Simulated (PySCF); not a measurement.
# F2HfS: changing the method, part 2 of 2

PySCF 2.14.0; each run moves one setting of the base script, with the edits that it forces. The steps go on from the part before.

**5. Wb97 (RKS)**

Edit 3 changes functional: none (Hartree–Fock) → wb97; SCF type: RHF → RKS; step after the SCF: mp2 → analyze.

input.py reads:

```python
from pyscf import gto, dft

mol = gto.M(
    atom='Hf 0 0.1752 -0.1537; S 0 -0.3867 2.0811; F 1.6312 -0.5607 -0.994; F -1.6312 -0.5607 -0.994',
    basis='crenbl',
    ecp={'Hf': 'crenbl', 'S': 'crenbl', 'F': 'crenbl'},
    charge=0,
    spin=0,
    verbose=4,
)
mf = dft.RKS(mol, xc='wb97')
mf.level_shift = 0.3
mf.kernel()
mf.mulliken_pop()
mf.dip_moment()
print('orbital energies (hartree):', mf.mo_energy[..., max(0, mol.nelec[1]-3):mol.nelec[0]+3].round(4))
```

Command:

```bash
$ OMP_NUM_THREADS=1 python input.py
```

Log:

```text
[... 38 set-up lines left out, the same as in an earlier log ...]
XC functionals = wb97
    J.-D. Chai and M. Head-Gordon.,  J. Chem. Phys. 128, 084106 (2008)
[... 12 set-up lines left out, the same as in an earlier log ...]
init E= -67.9485079882777
  HOMO = -0.36265035050873  LUMO = -0.119286895322656  gap/eV = 6.62226
cycle= 1 E= -107.239367722195  delta_E= -39.3  |g|= 1.39  |ddm|= 9.13
  HOMO = -0.305571918435667  LUMO = 0.105309273946012  gap/eV = 11.18065
cycle= 2 E= -107.409038111283  delta_E= -0.17  |g|= 1.03  |ddm|= 1.68
  HOMO = -0.353093167999523  LUMO = 0.198502303019844  gap/eV = 15.00968
cycle= 3 E= -107.553142846448  delta_E= -0.144  |g|= 0.148  |ddm|= 0.818
  HOMO = -0.372417529647233  LUMO = 0.229061792720326  gap/eV = 16.36709
cycle= 4 E= -107.561814767302  delta_E= -0.00867  |g|= 0.0589  |ddm|= 0.426
  HOMO = -0.356747278973459  LUMO = 0.221157176775521  gap/eV = 15.72558
cycle= 5 E= -107.564260940099  delta_E= -0.00245  |g|= 0.0326  |ddm|= 0.11
  HOMO = -0.3568151323313  LUMO = 0.22421270611341  gap/eV = 15.81057
cycle= 6 E= -107.565824779843  delta_E= -0.00156  |g|= 0.0205  |ddm|= 0.116
  HOMO = -0.356721002716656  LUMO = 0.228553360311027  gap/eV = 15.92613
cycle= 7 E= -107.566628548474  delta_E= -0.000804  |g|= 0.0126  |ddm|= 0.0946
  HOMO = -0.356139822653736  LUMO = 0.230225110441959  gap/eV = 15.95580
cycle= 8 E= -107.566983886288  delta_E= -0.000355  |g|= 0.00754  |ddm|= 0.0603
  HOMO = -0.355766796490278  LUMO = 0.230608366772263  gap/eV = 15.95608
cycle= 9 E= -107.567120932533  delta_E= -0.000137  |g|= 0.00422  |ddm|= 0.035
  HOMO = -0.3557460605612  LUMO = 0.230686470319601  gap/eV = 15.95764
cycle= 10 E= -107.567164805772  delta_E= -4.39e-05  |g|= 0.0023  |ddm|= 0.0183
  HOMO = -0.35552998175627  LUMO = 0.230794508365548  gap/eV = 15.95470
cycle= 11 E= -107.567177108645  delta_E= -1.23e-05  |g|= 0.00119  |ddm|= 0.00966
  HOMO = -0.355548743686285  LUMO = 0.230797478358296  gap/eV = 15.95529
cycle= 12 E= -107.567180346411  delta_E= -3.24e-06  |g|= 0.000605  |ddm|= 0.00474
  HOMO = -0.355521782886431  LUMO = 0.230798220225769  gap/eV = 15.95458
cycle= 13 E= -107.567181169781  delta_E= -8.23e-07  |g|= 0.000305  |ddm|= 0.0024
  HOMO = -0.355518174001773  LUMO = 0.230794993562065  gap/eV = 15.95439
cycle= 14 E= -107.567181370317  delta_E= -2.01e-07  |g|= 0.000154  |ddm|= 0.00118
  HOMO = -0.35550671876674  LUMO = 0.230795010711836  gap/eV = 15.95408
cycle= 15 E= -107.567181422515  delta_E= -5.22e-08  |g|= 7.92e-05  |ddm|= 0.000594
  HOMO = -0.355503696711036  LUMO = 0.230792886946404  gap/eV = 15.95394
cycle= 16 E= -107.567181436312  delta_E= -1.38e-08  |g|= 4.3e-05  |ddm|= 0.000304
  HOMO = -0.355503778561499  LUMO = 0.230793035912721  gap/eV = 15.95395
cycle= 17 E= -107.567181439948  delta_E= -3.64e-09  |g|= 2.17e-05  |ddm|= 0.000153
  HOMO = -0.355502631973552  LUMO = 0.230793633550277  gap/eV = 15.95393
cycle= 18 E= -107.567181440935  delta_E= -9.86e-10  |g|= 1.14e-05  |ddm|= 8.21e-05
  HOMO = -0.355505123254901  LUMO = -0.0692071903633442  gap/eV = 7.79056
Extra cycle  E= -107.567181441161  delta_E= -2.27e-10  |g|= 8.98e-06  |ddm|= 3.89e-05
converged SCF energy = -107.567181441161
 ** Mulliken pop  **
pop of  0 Hf 5s          -0.51901
pop of  0 Hf 6s           2.72416
pop of  0 Hf 7s          -0.24878
pop of  0 Hf 8s           0.45369
pop of  0 Hf 9s          -0.03496
pop of  0 Hf 5px         -0.38655
pop of  0 Hf 5py         -0.37467
pop of  0 Hf 5pz         -0.38455
pop of  0 Hf 6px          0.86381
pop of  0 Hf 6py          0.83713
pop of  0 Hf 6pz          0.86194
pop of  0 Hf 7px          1.21522
pop of  0 Hf 7py          1.21179
pop of  0 Hf 7pz          1.19356
pop of  0 Hf 8px          0.35631
pop of  0 Hf 8py          0.33271
pop of  0 Hf 8pz          0.38442
pop of  0 Hf 9px          0.10661
pop of  0 Hf 9py          0.12696
pop of  0 Hf 9pz          0.13994
pop of  0 Hf 5dxy         0.04020
pop of  0 Hf 5dyz         0.09460
pop of  0 Hf 5dz^2        0.08584
pop of  0 Hf 5dxz         0.07621
pop of  0 Hf 5dx2-y2      0.03412
pop of  0 Hf 6dxy         0.11956
pop of  0 Hf 6dyz         0.21532
pop of  0 Hf 6dz^2        0.22662
pop of  0 Hf 6dxz         0.19892
pop of  0 Hf 6dx2-y2      0.09891
pop of  0 Hf 7dxy         0.03769
pop of  0 Hf 7dyz         0.19100
pop of  0 Hf 7dz^2        0.13006
pop of  0 Hf 7dxz         0.15536
pop of  0 Hf 7dx2-y2      0.05132
pop of  0 Hf 8dxy         0.01548
pop of  0 Hf 8dyz         0.03594
pop of  0 Hf 8dz^2        0.02170
pop of  0 Hf 8dxz         0.04547
pop of  0 Hf 8dx2-y2      0.01904
pop of  1 S 3s           -0.00007
pop of  1 S 4s           -0.21459
pop of  1 S 5s            1.17589
pop of  1 S 6s            0.94544
pop of  1 S 3px          -0.00048
pop of  1 S 3py          -0.00043
pop of  1 S 3pz          -0.00043
pop of  1 S 4px          -0.00748
pop of  1 S 4py          -0.00684
pop of  1 S 4pz          -0.00721
pop of  1 S 5px           0.73671
pop of  1 S 5py           0.67203
pop of  1 S 5pz           0.70944
pop of  1 S 6px           0.87376
pop of  1 S 6py           0.78226
pop of  1 S 6pz           0.61236
pop of  2 F 2s           -0.05698
pop of  2 F 3s            0.99154
pop of  2 F 4s            0.43277
pop of  2 F 5s            0.63004
pop of  2 F 2px           0.03533
pop of  2 F 2py           0.03563
pop of  2 F 2pz           0.03612
pop of  2 F 3px           0.36176
pop of  2 F 3py           0.36613
pop of  2 F 3pz           0.37051
pop of  2 F 4px           0.82197
pop of  2 F 4py           0.81748
pop of  2 F 4pz           0.82902
pop of  2 F 5px           0.58355
pop of  2 F 5py           0.62026
pop of  2 F 5pz           0.61315
pop of  3 F 2s           -0.05698
pop of  3 F 3s            0.99154
pop of  3 F 4s            0.43277
pop of  3 F 5s            0.63004
pop of  3 F 2px           0.03533
pop of  3 F 2py           0.03563
pop of  3 F 2pz           0.03612
pop of  3 F 3px           0.36176
pop of  3 F 3py           0.36613
pop of  3 F 3pz           0.37051
pop of  3 F 4px           0.82197
pop of  3 F 4py           0.81748
pop of  3 F 4pz           0.82902
pop of  3 F 5px           0.58355
pop of  3 F 5py           0.62026
pop of  3 F 5pz           0.61315
 ** Mulliken atomic charges  **
charge of    0Hf =      1.24691
charge of    1S =     -0.27037
charge of    2F =     -0.48827
charge of    3F =     -0.48827
Dipole moment(X, Y, Z, Debye):  0.00000,  5.79797, -3.31229
orbital energies (hartree): [-3.969e-01 -3.650e-01 -3.555e-01 -6.920e-02 -5.100e-03 -3.000e-04]
```

It took 14 s on 1 thread of Arm Neoverse N1, shared host; peak memory 0.39 GiB.

Result: E(SCF) = -107.567181 Eh, μ = 6.68 D.

**6. Comparison**

This closing draws on all 2 parts.

| run | E(SCF) (hartree) | from base (eV) | cycles | gap (eV) | SCF dipole (D) | after the SCF |
| --- | --- | --- | --- | --- | --- | --- |
| base | -106.217210 | 0 | 19 | 8.08 | 7.36 | MP2 correlation -16.052 eV |
| ROHF | -106.217210 | 0.0000 | 19 | n/a | 7.36 | MP2 correlation -16.052 eV |
| bhandhlyp (RKS) | -107.346852 | not comparable | 20 | 4.74 | 6.44 | n/a |
| wb97 (RKS) | -107.567181 | not comparable | 18 | 7.79 | 6.68 | n/a |

Wall time on 1 thread of Arm Neoverse N1, shared host, start-up included: base 3.4 s; ROHF 5.5 s; bhandhlyp (RKS) 14 s; wb97 (RKS) 14 s.

What this shows: The SCF energy stays the same, to the digits that matter, with ROHF. A lower total energy from another functional means nothing by itself. The dearest run is “wb97 (RKS)”, at 14 s against 3.4 s.
